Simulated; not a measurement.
# W2O3: one candidate structure, part 2 of 3

Aim: relax W2O3 from this start, tetradymite type (R-3m, No. 166), and see where it ends.

DFT PBE, scalar-relativistic, plane waves, PAW.

**3. Coarse relaxation**

input.yaml reads:

```yaml
crystal:
  lattice:
    - [1.5114468545, 0.8726342483, 7.0063228604]
    - [-1.5114468545, 0.8726342483, 7.0063228604]
    - [0.0, -1.7452684966, 7.0063228604]
  atoms:
    - { symbol: W, position: [0.4, 0.4, 0.4] }
    - { symbol: W, position: [0.6, 0.6, 0.6] }
    - { symbol: O, position: [0.0, 0.0, 0.0] }
    - { symbol: O, position: [0.2095, 0.2095, 0.2095] }
    - { symbol: O, position: [0.7905, 0.7905, 0.7905] }
basis:
  ecutwfc: 420
kpoints:
  mp_grid: { grid: [6, 6, 6] }
hamiltonian:
  xc: pbe
scf:
  occupations: { method: gaussian, width: 0.1 }
  lower_state_search: "off"
output:
  forces: true
  stress: true
  eigenvalues: true
relax:
  adjacent_minimum: "off"
  f_tol: 0.04
  max_steps: 70
  cell: { stress_tol: 0.4 }
```

Run with:

```
$ dft run input.yaml --threads 1 --pin off --max-ram 2560MiB --backend cpu --events-out ev --progress --plain --runs-dir out
```

Standard output:

```text
Warning: RAYON_NUM_THREADS=1 ignored (pool sized by the plan → 1); use --threads N
basis.fft_grid_basis auto: the FFT boxes are laid along the combinations [[1, 0, -1], [0, 1, -1], [0, 0, 1]] of the cell's own vectors, 3.023, 3.023 and 7.220 Å long. The dense box has 24×24×50 points. Along the cell's own vectors, as sized, it would have 50×50×50, 4.34 times as many. Of the 12 symmetry operations that the crystal satisfies within crystal.symmetry.tolerance (time reversal apart; of a slab, those that keep its plane) the dense box along the cell's own vectors carries 12, and the one as laid loses 8 of those. basis.fft_grid_basis: typed keeps the cell's own vectors: state it where this run's energies or levels are differenced outside the engine with another run's, or held beside a run that keeps those vectors.
Engine: dft, x86_64-unknown-linux-gnu
Pseudopotentials: kind: paw
Pseudopotential: W, paw, valence charge 14, recommended cutoff 420 eV (normal), W.paw
Pseudopotential: O, paw, valence charge 6, recommended cutoff 420 eV (normal), O.paw
Functional definition: PBE
  parameter kappa = 0.804
  parameter beta = 0.06672455060314922
  exchange = pbe_x(kappa = kappa, mu = beta*pi^2/3)
  correlation = pbe_c(beta = beta)
Crystal: 5 atoms, lattice volume = 55.446 Å³
Basis set: ecut = 420 eV, 1061 PW (Γ), FFT grids on a1−a3, a2−a3, a3, exchange–correlation on 48×48×100 points (8 copies of the dense FFT grid, shifted against one another)
Bands: 28, of which v1, the nominal top of the filled ones, is band 23 counted from 1 (22 counted from 0)
Symmetry: 12 space group operations
Space group: R-3m (ITA 166), of the structure as read, at distance tolerance 3.8e-5 Å
k-points: 32 of 216
Non-local potential: W, projectors of the file, l = 0: 3, l = 1: 2, l = 2: 2, l = 3: 1
Non-local potential: O, projectors of the file, l = 0: 2, l = 1: 2, l = 2: 1
PAW form: soft (Blöchl's): semilocal exchange-correlation on the pseudo side does not see the compensation charge
PAW one-centre angular grid: W, 590 points (default); XC on 64 Gauss nodes
PAW one-centre angular grid: O, 110 points (default); XC on 64 Gauss nodes
Initial density: superposition of atomic densities (neutral atoms: chi_scale 0, normalization atom), corrected by the library's trained network
Initial wavefunctions: pseudopotential atomic-orbital guess
Functional: x = pbe(κ = 0.804, μ = 0.2195149727645171), c = pbe(β = 0.06672455060314922)
SCF iter   1: F=—  HF=-22468.272989 eV  |F-HF|=—  |Δ(HF+E_count)|=         —  Δρ=9.96e-3  dr2=9.66e-2  ethr=1.77e-3  ⟨swp⟩=5.8  Hψ=3895  notcnv=0
preconditioner: auto → Kerker (q_TF=auto, 2.645 Å⁻¹)  [metal: Δε(μ)=0.011 eV  Ē_g=9.698 eV  σ=0.100 eV  W_gap=0.06  n_scr=16 (ndim 8)  ℏωp=27.3 eV  f_vac=0.002  D(μ)=3.75/eV (n_scr^D=42)]
SCF iter   2: F=—  HF=-22468.267553 eV  |F-HF|=—  |Δ(HF+E_count)|=   5.44e-3  Δρ=3.95e-3  dr2=2.27e-2  ethr=2.10e-4  ⟨swp⟩=1.0  Hψ=1153  notcnv=0  defer=1
SCF iter   3: F=—  HF=-22468.266606 eV  |F-HF|=—  |Δ(HF+E_count)|=   9.46e-4  Δρ=1.24e-3  dr2=4.49e-3  ethr=4.93e-5  ⟨swp⟩=1.9  Hψ=1010  notcnv=0  defer=1
SCF iter   4: F=—  HF=-22468.266020 eV  |F-HF|=—  |Δ(HF+E_count)|=   5.86e-4  Δρ=5.15e-4  dr2=5.61e-4  ethr=9.76e-6  ⟨swp⟩=2.0  Hψ=1092  notcnv=0  defer=1
SCF iter   5: F=—  HF=-22468.265956 eV  |F-HF|=—  |Δ(HF+E_count)|=   6.41e-5  Δρ=2.43e-4  dr2=3.95e-5  ethr=1.22e-6  ⟨swp⟩=2.0  Hψ=1214  notcnv=0  defer=1
SCF iter   6: F=—  HF=-22468.265958 eV  |F-HF|=—  |Δ(HF+E_count)|=   1.77e-6  Δρ=5.61e-5  dr2=1.51e-6  ethr=8.58e-8  ⟨swp⟩=2.0  Hψ=1311  notcnv=0  defer=1
SCF iter   7: F=—  HF=-22468.265959 eV  |F-HF|=—  |Δ(HF+E_count)|=   5.47e-7  Δρ=1.57e-5  dr2=1.81e-7  ethr=3.28e-9  ⟨swp⟩=2.0  Hψ=1307  notcnv=0  defer=1
SCF iter   8: F=-22468.265959 eV  HF=-22468.265959 eV  |F-HF|=1.18e-8  |Δ(HF+E_count)|=   1.04e-7  Δρ=4.05e-6  dr2=9.47e-9  ethr=2.17e-10  ⟨swp⟩=7.8  Hψ=3897  notcnv=0
SCF 1 converged in 8 iterations: F = -22468.265959 eV  dr2 = 9.47e-9
relax step   1: F+E_penalty+E_count = -22468.26595865 eV  Δ(F+E_penalty+E_count) = +0.000e0 eV  max|allowed force component| = 1.918e0 eV/Å  Δτ_max = 0.0000 Å  P = -11.910 GPa  Ω = 55.446 Å³  (8 SCF iters, dr2 threshold 1.00e-7 eV, accepted)
Crystal: 5 atoms, lattice volume = 54.015 Å³
Basis set: ecut = 420 eV, 1051 PW (Γ), FFT grids on a1−a3, a2−a3, a3, exchange–correlation on 48×48×100 points (8 copies of the dense FFT grid, shifted against one another)
Initial density: handed on by an earlier stage of this run
Initial wavefunctions: those handed on with the density
iter 1 solved again at ethr=4.27e-4 eV; its pass at ethr=3.10e-3 eV (dr2=1.97e-1 eV) is discarded
SCF iter   1: F=—  HF=-22469.122643 eV  |F-HF|=—  |Δ(HF+E_count)|=         —  Δρ=2.00e-2  dr2=1.94e-1  ethr=4.27e-4  ⟨swp⟩=1.0  Hψ=5905  notcnv=0
preconditioner: auto → LDOS  [metal: Δε(μ)=0.014 eV  Ē_g=10.262 eV  σ=0.100 eV  W_gap=0.08  n_scr=18 (ndim 8)  ℏωp=27.7 eV  f_vac=0.011  D(μ)=5.36/eV (n_scr^D=56)  β→1.0]
SCF iter   2: F=—  HF=-22469.094838 eV  |F-HF|=—  |Δ(HF+E_count)|=   2.78e-2  Δρ=1.40e-2  dr2=6.71e-2  ethr=4.23e-4  ⟨swp⟩=2.4  Hψ=1526  notcnv=0
SCF iter   3: F=—  HF=-22469.082021 eV  |F-HF|=—  |Δ(HF+E_count)|=   1.28e-2  Δρ=3.45e-3  dr2=9.91e-3  ethr=1.46e-4  ⟨swp⟩=2.0  Hψ=1574  notcnv=0  defer=15
SCF iter   4: F=—  HF=-22469.081124 eV  |F-HF|=—  |Δ(HF+E_count)|=   8.97e-4  Δρ=1.52e-3  dr2=1.95e-3  ethr=2.15e-5  ⟨swp⟩=2.3  Hψ=1229  notcnv=0  defer=15
SCF iter   5: F=—  HF=-22469.080791 eV  |F-HF|=—  |Δ(HF+E_count)|=   3.33e-4  Δρ=6.09e-4  dr2=2.24e-4  ethr=4.23e-6  ⟨swp⟩=2.0  Hψ=1227  notcnv=0  defer=15
SCF iter   6: F=—  HF=-22469.080692 eV  |F-HF|=—  |Δ(HF+E_count)|=   9.93e-5  Δρ=1.25e-4  dr2=6.78e-6  ethr=4.86e-7  ⟨swp⟩=2.0  Hψ=1267  notcnv=0  defer=15
SCF iter   7: F=—  HF=-22469.080693 eV  |F-HF|=—  |Δ(HF+E_count)|=   8.82e-7  Δρ=3.23e-5  dr2=7.32e-7  ethr=1.47e-8  ⟨swp⟩=2.0  Hψ=1346  notcnv=0  defer=15
SCF iter   8: F=-22469.080693 eV  HF=-22469.080693 eV  |F-HF|=3.17e-8  |Δ(HF+E_count)|=   1.02e-7  Δρ=1.05e-5  dr2=5.38e-8  ethr=1.09e-9  ⟨swp⟩=9.1  Hψ=4253  notcnv=0
SCF 2 converged in 8 iterations: F = -22469.080693 eV  dr2 = 5.38e-8
relax step   2: F+E_penalty+E_count = -22469.08069279 eV  Δ(F+E_penalty+E_count) = -8.147e-1 eV  max|allowed force component| = 4.575e-1 eV/Å  Δτ_max = 0.0698 Å  P = +1.337 GPa  Ω = 54.015 Å³  energy of the carried Pulay correction = +6.340e-3 eV  (8 SCF iters, dr2 threshold 5.00e-7 eV, accepted)
Crystal: 5 atoms, lattice volume = 52.827 Å³
Basis set: ecut = 420 eV, 1039 PW (Γ), FFT grids on a1−a3, a2−a3, a3, exchange–correlation on 48×48×100 points (8 copies of the dense FFT grid, shifted against one another)
iter 1 solved again at ethr=1.69e-4 eV; its pass at ethr=3.10e-3 eV (dr2=7.76e-2 eV) is discarded
SCF iter   1: F=—  HF=-22469.701291 eV  |F-HF|=—  |Δ(HF+E_count)|=         —  Δρ=1.52e-2  dr2=7.77e-2  ethr=1.69e-4  ⟨swp⟩=1.6  Hψ=5990  notcnv=0
preconditioner: auto → LDOS  [metal: Δε(μ)=0.027 eV  Ē_g=10.476 eV  σ=0.100 eV  W_gap=0.15  n_scr=18 (ndim 8)  ℏωp=28.0 eV  f_vac=0.012  D(μ)=6.08/eV (n_scr^D=82)  β→1.0]
SCF iter   2: F=—  HF=-22469.686462 eV  |F-HF|=—  |Δ(HF+E_count)|=   1.48e-2  Δρ=5.80e-3  dr2=1.50e-2  ethr=1.69e-4  ⟨swp⟩=2.8  Hψ=1851  notcnv=0
SCF iter   3: F=—  HF=-22469.684288 eV  |F-HF|=—  |Δ(HF+E_count)|=   2.17e-3  Δρ=2.16e-3  dr2=1.58e-3  ethr=3.25e-5  ⟨swp⟩=2.9  Hψ=1680  notcnv=0
SCF iter   4: F=—  HF=-22469.683886 eV  |F-HF|=—  |Δ(HF+E_count)|=   4.02e-4  Δρ=4.66e-4  dr2=1.58e-4  ethr=3.43e-6  ⟨swp⟩=2.0  Hψ=1349  notcnv=0
SCF iter   5: F=—  HF=-22469.683930 eV  |F-HF|=—  |Δ(HF+E_count)|=   4.40e-5  Δρ=1.61e-4  dr2=2.30e-5  ethr=3.42e-7  ⟨swp⟩=2.9  Hψ=1637  notcnv=0
SCF iter   6: F=—  HF=-22469.683930 eV  |F-HF|=—  |Δ(HF+E_count)|=   4.37e-7  Δρ=6.43e-5  dr2=2.42e-6  ethr=5.01e-8  ⟨swp⟩=2.0  Hψ=1145  notcnv=0
SCF iter   7: F=-22469.683929 eV  HF=-22469.683929 eV  |F-HF|=1.39e-7  |Δ(HF+E_count)|=   2.90e-7  Δρ=1.60e-5  dr2=1.80e-7  ethr=1.09e-9  ⟨swp⟩=8.4  Hψ=4345  notcnv=0
SCF 3 converged in 7 iterations: F = -22469.683929 eV  dr2 = 1.80e-7
relax step   3: F+E_penalty+E_count = -22469.68392930 eV  Δ(F+E_penalty+E_count) = -6.032e-1 eV  max|allowed force component| = 9.717e-1 eV/Å  Δτ_max = 0.0318 Å  P = +8.860 GPa  Ω = 52.827 Å³  energy of the carried Pulay correction = +1.173e-2 eV  (7 SCF iters, dr2 threshold 5.00e-7 eV, accepted)
[... from here on, the SCF cycles and remarks between the steps are left out ...]
relax step   4: F+E_penalty+E_count = -22469.94584346 eV  Δ(F+E_penalty+E_count) = -2.619e-1 eV  max|allowed force component| = 3.579e-1 eV/Å  Δτ_max = 0.0283 Å  P = +3.899 GPa  Ω = 53.340 Å³  energy of the carried Pulay correction = +9.390e-3 eV  (7 SCF iters, dr2 threshold 5.00e-7 eV, accepted)
relax step   5: F+E_penalty+E_count = -22469.96465284 eV  Δ(F+E_penalty+E_count) = -1.881e-2 eV  max|allowed force component| = 4.636e-1 eV/Å  Δτ_max = 0.0234 Å  P = +1.575 GPa  Ω = 53.789 Å³  energy of the carried Pulay correction = +7.357e-3 eV  (6 SCF iters, dr2 threshold 5.00e-7 eV, accepted)
relax step   6: F+E_penalty+E_count = -22469.98459352 eV  Δ(F+E_penalty+E_count) = -1.994e-2 eV  max|allowed force component| = 1.154e-1 eV/Å  Δτ_max = 0.0568 Å  P = -1.154 GPa  Ω = 55.336 Å³  energy of the carried Pulay correction = +4.784e-4 eV  (7 SCF iters, dr2 threshold 5.00e-7 eV, accepted)
relax step   7: F+E_penalty+E_count = -22469.98735174 eV  Δ(F+E_penalty+E_count) = -2.758e-3 eV  max|allowed force component| = 3.613e-2 eV/Å  Δτ_max = 0.0065 Å  P = +0.119 GPa  Ω = 55.086 Å³  energy of the carried Pulay correction = +1.578e-3 eV  (5 SCF iters, dr2 threshold 5.00e-7 eV, accepted)
relax step   8: F+E_penalty+E_count = -22470.11841303 eV  Δ(F+E_penalty+E_count) = -1.311e-1 eV  max|allowed force component| = 3.328e-2 eV/Å  Δτ_max = 0.0000 Å  P = +2.556 GPa  Ω = 55.086 Å³  stress off target by 6.73e0 GPa  SCF on the basis re-selected at this cell (its energy is not comparable with the rows above)  (8 SCF iters)
relax step   9: F+E_penalty+E_count = -22470.15544853 eV  Δ(F+E_penalty+E_count) = -3.704e-2 eV  max|allowed force component| = 6.971e-2 eV/Å  Δτ_max = 0.0440 Å  P = +1.424 GPa  Ω = 56.264 Å³  energy of the carried Pulay correction = -4.891e-3 eV  (7 SCF iters, dr2 threshold 5.00e-7 eV, accepted)
relax step  10: F+E_penalty+E_count = -22470.16875150 eV  Δ(F+E_penalty+E_count) = -1.330e-2 eV  max|allowed force component| = 2.092e-2 eV/Å  Δτ_max = 0.0531 Å  P = +0.339 GPa  Ω = 57.598 Å³  energy of the carried Pulay correction = -1.032e-2 eV  (7 SCF iters, dr2 threshold 5.00e-7 eV, accepted)
relax step  11: F+E_penalty+E_count = -22470.16888608 eV  Δ(F+E_penalty+E_count) = -1.346e-4 eV  max|allowed force component| = 3.416e-3 eV/Å  Δτ_max = 0.0254 Å  P = +0.089 GPa  Ω = 58.203 Å³  energy of the carried Pulay correction = -1.274e-2 eV  (6 SCF iters, dr2 threshold 5.00e-7 eV, accepted)
relax step  12: F+E_penalty+E_count = -22470.19301481 eV  Δ(F+E_penalty+E_count) = -2.413e-2 eV  max|allowed force component| = 6.345e-3 eV/Å  Δτ_max = 0.0000 Å  P = +0.704 GPa  Ω = 58.203 Å³  stress off target by 1.40e0 GPa  SCF on the basis re-selected at this cell (its energy is not comparable with the rows above)  (7 SCF iters)
relax step  13: F+E_penalty+E_count = -22470.19551037 eV  Δ(F+E_penalty+E_count) = -2.496e-3 eV  max|allowed force component| = 1.189e-2 eV/Å  Δτ_max = 0.0426 Å  P = +0.441 GPa  Ω = 59.281 Å³  energy of the carried Pulay correction = -4.722e-3 eV  (7 SCF iters, dr2 threshold 5.00e-7 eV, accepted)
relax step  14: F+E_penalty+E_count = -22470.19339368 eV  Δ(F+E_penalty+E_count) = +2.117e-3 eV  max|allowed force component| = 1.367e-2 eV/Å  Δτ_max = 0.0325 Å  P = +0.157 GPa  Ω = 60.163 Å³  energy of the carried Pulay correction = -9.064e-3 eV  (6 SCF iters, dr2 threshold 5.00e-7 eV, accepted)
relax step  15: F+E_penalty+E_count = -22470.20446610 eV  Δ(F+E_penalty+E_count) = -1.107e-2 eV  max|allowed force component| = 1.506e-2 eV/Å  Δτ_max = 0.0000 Å  P = +0.248 GPa  Ω = 60.163 Å³  stress off target by 5.51e-1 GPa  SCF on the basis re-selected at this cell (its energy is not comparable with the rows above)  (6 SCF iters)
relax step  16: F+E_penalty+E_count = -22470.20268111 eV  Δ(F+E_penalty+E_count) = +1.785e-3 eV  max|allowed force component| = 7.065e-3 eV/Å  Δτ_max = 0.0325 Å  P = +0.157 GPa  Ω = 61.018 Å³  energy of the carried Pulay correction = -3.615e-3 eV  (7 SCF iters, dr2 threshold 5.00e-7 eV, accepted)
relax step  17: F+E_penalty+E_count = -22470.20079102 eV  Δ(F+E_penalty+E_count) = +1.890e-3 eV  max|allowed force component| = 1.216e-2 eV/Å  Δτ_max = 0.0159 Å  P = -0.012 GPa  Ω = 61.493 Å³  energy of the carried Pulay correction = -5.793e-3 eV  (8 SCF iters, accepted)
iter 1 solved again at ethr=1.40e-7 eV; its pass at ethr=3.10e-3 eV (dr2=6.45e-5 eV) is discarded
SCF iter   1: F=—  HF=-22470.207073 eV  |F-HF|=—  |Δ(HF+E_count)|=         —  Δρ=2.91e-4  dr2=6.52e-6  ethr=1.40e-7  ⟨swp⟩=4.7  Hψ=7203  notcnv=0
preconditioner: auto → LDOS  [metal: Δε(μ)=0.008 eV  Ē_g=10.153 eV  σ=0.100 eV  W_gap=0.04  n_scr=6 (ndim 8)  ℏωp=25.9 eV  f_vac=0.150  D(μ)=5.97/eV (n_scr^D=72)  β→1.0]
SCF iter   2: F=—  HF=-22470.207378 eV  |F-HF|=—  |Δ(HF+E_count)|=   3.04e-4  Δρ=8.33e-5  dr2=3.14e-6  ethr=1.42e-8  ⟨swp⟩=2.9  Hψ=1664  notcnv=0
SCF iter   3: F=—  HF=-22470.207381 eV  |F-HF|=—  |Δ(HF+E_count)|=   2.93e-6  Δρ=1.58e-5  dr2=8.15e-8  ethr=6.83e-9  ⟨swp⟩=2.0  Hψ=1342  notcnv=0
SCF iter   4: F=—  HF=-22470.207381 eV  |F-HF|=—  |Δ(HF+E_count)|=   1.33e-7  Δρ=5.12e-6  dr2=1.88e-8  ethr=1.77e-10  ⟨swp⟩=2.8  Hψ=1530  notcnv=0
SCF iter   5: F=—  HF=-22470.207381 eV  |F-HF|=—  |Δ(HF+E_count)|=   1.40e-9  Δρ=1.85e-6  dr2=3.20e-9  ethr=4.08e-11  ⟨swp⟩=2.5  Hψ=1273  notcnv=0
SCF iter   6: F=-22470.207381 eV  HF=-22470.207381 eV  |F-HF|=2.40e-10  |Δ(HF+E_count)|=  3.46e-10  Δρ=5.70e-7  dr2=2.88e-10  ethr=6.96e-12  ⟨swp⟩=8.2  Hψ=3925  notcnv=0
SCF 18 converged in 6 iterations: F = -22470.207381 eV  dr2 = 2.88e-10
relax step  18: F+E_penalty+E_count = -22470.20738083 eV  Δ(F+E_penalty+E_count) = -6.590e-3 eV  max|allowed force component| = 1.316e-2 eV/Å  Δτ_max = 0.0000 Å  P = +0.026 GPa  Ω = 61.493 Å³  stress off target by 1.04e-1 GPa  SCF on the basis re-selected at this cell (its energy is not comparable with the rows above)  (6 SCF iters)
basis re-selected at this cell: Δ(F+E_penalty+E_count) = -6.590e-3 eV, ΔP = +0.038 GPa vs the last step (what re-selecting the basis moved, of the pressure what is left beyond the Pulay correction that the steps carried, after the strain that the cell walked since its last selection, with what the two solves' SCF thresholds leave and, on support functions, any second-order correction that the steps lacked; it is no measure of the basis error at this ecutwfc). This SCF's stress stands 1.04e-1 GPa from its target on what of the cell is left free (relax.cell.stress_tol is 4.00e-1 GPa) and its largest allowed force component is 1.32e-2 eV/Å (relax.f_tol is 4.00e-2 eV/Å): within both
SCF converged after 6 iterations
Free energy (F): -22470.207381 eV
Harris-Foulkes:  -22470.207381 eV  (|F-HF|=2.40e-10)
Internal energy: -22470.177530 eV  (E = F + TS)
E sigma→0 (E₀):  -22470.192455 eV
Entropy (-TS):   -0.029851 eV (-5.970 meV/atom)
Fermi energy:    13.470615 eV
--- Per-component energies (eV) ---
  E_band       = -372.445390
  E_kinetic    = 1426.161200
  E_local      = -4352.130293  (includes V_loc(G=0)·N_el)
  E_nonlocal   = 145.123840
  E_hartree    = 1761.521574
  E_xc         = -754.277722
  E_vxc        = -758.905258  (∫ρ·V_xc dr)
  E_paw        = -17597.925419  (= ΣΔE_a)
  E_vpaw       = -355.744763  (= ΣTr[D̂ρ^β])
  E_aug_tail   = 0.007011  (compensation charges beyond the density's cutoff)
  E_ewald      = -3098.657720
  E_smearing   = -0.029851  (= −TS)
  E_closure    = 0.000000  (closes the sum)
  Σ components = -22470.207381   (vs F -22470.207381, Δ=0.00e0)
--- Forces (eV/Å), atoms counted from 1 ---
  atom   1  W     -0.00000000    -0.00000000    -0.01316171
  atom   2  W      0.00000000     0.00000000     0.01316171
  atom   3  O     -0.00000000     0.00000000     0.00000000
  atom   4  O      0.00000000     0.00000000    -0.00089254
  atom   5  O     -0.00000000    -0.00000000     0.00089254
  max |Σ_I F_I| component: 1.16e-17 eV/Å
--- Stress (GPa, compression-positive) ---
       -0.013751       0.000000      -0.000000
        0.000000      -0.013751      -0.000000
       -0.000000      -0.000000       0.104402
  P = ⅓ Tr σ = 0.0256 GPa (0.256 kbar)
--- Band table (eV; the first three rows and the last of 32) ---
  k-point 0: bands = ["-61.3426", "-61.3415", "-25.7718", "-25.7070", "-25.0138", "-25.0138", "-25.0130", "-25.0130", "-7.4364", "-6.0330", "-5.7657", "4.5469", "6.1776", "8.4298", "8.4880", "8.4880", "9.0751", "9.0751", "10.4373", "10.4373", "12.0386", "12.8834", "13.5109", "13.5109", "13.7558", "13.7558", "15.5187", "16.6923"]
  k-point 1: bands = ["-61.3154", "-61.3144", "-25.7063", "-25.6530", "-25.3466", "-25.3420", "-25.0876", "-25.0850", "-7.0943", "-5.8274", "-5.7124", "5.0328", "6.8990", "7.5502", "8.0769", "8.6384", "8.6621", "9.2543", "9.3898", "10.0291", "12.2367", "12.4735", "12.7492", "13.4695", "13.9227", "14.3504", "16.2768", "16.8918"]
  k-point 2: bands = ["-61.2605", "-61.2599", "-25.9792", "-25.9708", "-25.5671", "-25.5313", "-25.2313", "-25.2270", "-6.5552", "-5.5112", "-5.4403", "5.3508", "5.8531", "6.9587", "7.8849", "8.2332", "8.3907", "8.7446", "9.2124", "9.8923", "11.4596", "11.6867", "13.3260", "14.7570", "15.6297", "16.1986", "16.7880", "17.6752"]
  k-point 31: bands = ["-61.3426", "-61.3415", "-25.7717", "-25.7071", "-25.0138", "-25.0138", "-25.0130", "-25.0130", "-7.4330", "-6.0636", "-5.7376", "4.4956", "6.3274", "8.2576", "8.4865", "8.4865", "9.0783", "9.0783", "10.4352", "10.4352", "12.4653", "12.5287", "13.5116", "13.5116", "13.7554", "13.7554", "15.5728", "16.6982"]
--- Relaxed structure (14 steps of the walk, 14 accepted, 4 SCFs on fresh bases) ---
  F+E_penalty+E_count = -22470.20738083 eV   max|allowed force component| = 1.316e-2 eV/Å   (the final SCF, on the basis selected at the relaxed cell)
  cell:  # Å, volume = 61.4927 Å³
    - [1.3828879871716846, 0.7984107516526727, 9.282374740434445]
    - [-1.3828879871716846, 0.7984107516526727, 9.282374740434445]
    - [7.81941089698061e-33, -1.596821503305344, 9.282374740434445]
  atoms:
    - { symbol: W, position: [0.39413153603566303, 0.39413153603566303, 0.39413153603566303] }
    - { symbol: W, position: [0.6058684639643368, 0.6058684639643368, 0.6058684639643369] }
    - { symbol: O, position: [-3.3867270081111336e-34, -1.958443680561513e-35, 3.89181650097901e-34] }
    - { symbol: O, position: [0.22594584021012643, 0.22594584021012643, 0.22594584021012648] }
    - { symbol: O, position: [0.7740541597898731, 0.7740541597898731, 0.7740541597898732] }
```

It took 75 s on 1 thread of AMD EPYC 7R43 (Zen 3), shared host; peak memory 0.4 GiB.

Step by step:

```csv
step,E - E(step 1) (eV/cell),largest force component (eV/Å),pressure (GPa),volume (Å³)
1,0.0000,1.9185,-11.91,55.45
2,-0.8147,0.4575,1.34,54.02
3,-1.4180,0.9717,8.86,52.83
4,-1.6799,0.3579,3.90,53.34
5,-1.6987,0.4636,1.57,53.79
6,-1.7186,0.1154,-1.15,55.34
7,-1.7214,0.0361,0.12,55.09
8,-1.8525,0.0333,2.56,55.09
9,-1.8895,0.0697,1.42,56.26
10,-1.9028,0.0209,0.34,57.60
11,-1.9029,0.0034,0.09,58.20
12,-1.9271,0.0063,0.70,58.20
13,-1.9296,0.0119,0.44,59.28
14,-1.9274,0.0137,0.16,60.16
15,-1.9385,0.0151,0.25,60.16
16,-1.9367,0.0071,0.16,61.02
17,-1.9348,0.0122,-0.01,61.49
18,-1.9414,0.0132,0.03,61.49
```

Step 1 is the start. Steps 8, 12, 15, 18 each repeat the geometry before them on a plane-wave basis chosen anew, so the energy can jump there without any move. The walk judges its steps with a correction for the finite basis (Pulay term) that this column leaves out, so accepted steps can climb here and lower ones be refused.

Lengths and angles in the start's conventional setting:

|  | before | after | change |
| --- | --- | --- | --- |
| a (Å) | 3.023 | 2.766 | -8.5 % |
| b (Å) | 3.023 | 2.766 | -8.5 % |
| c (Å) | 21.019 | 27.847 | +32.5 % |
| volume (Å³/atom) | 11.09 | 12.30 | +10.9 % |
| shortest distance (Å) | 2.119 | 2.057 | -2.9 % |
| space group (0.01 Å) | R-3m | R-3m | same |

The end holds layers, chains or molecules that no bond joins, and this functional has no dispersion term, so the space between them comes out too large.

Forces and stress were held to the start's 12 operations: a distortion of lower symmetry was not tested.

(Continued in part 3 of 3.)
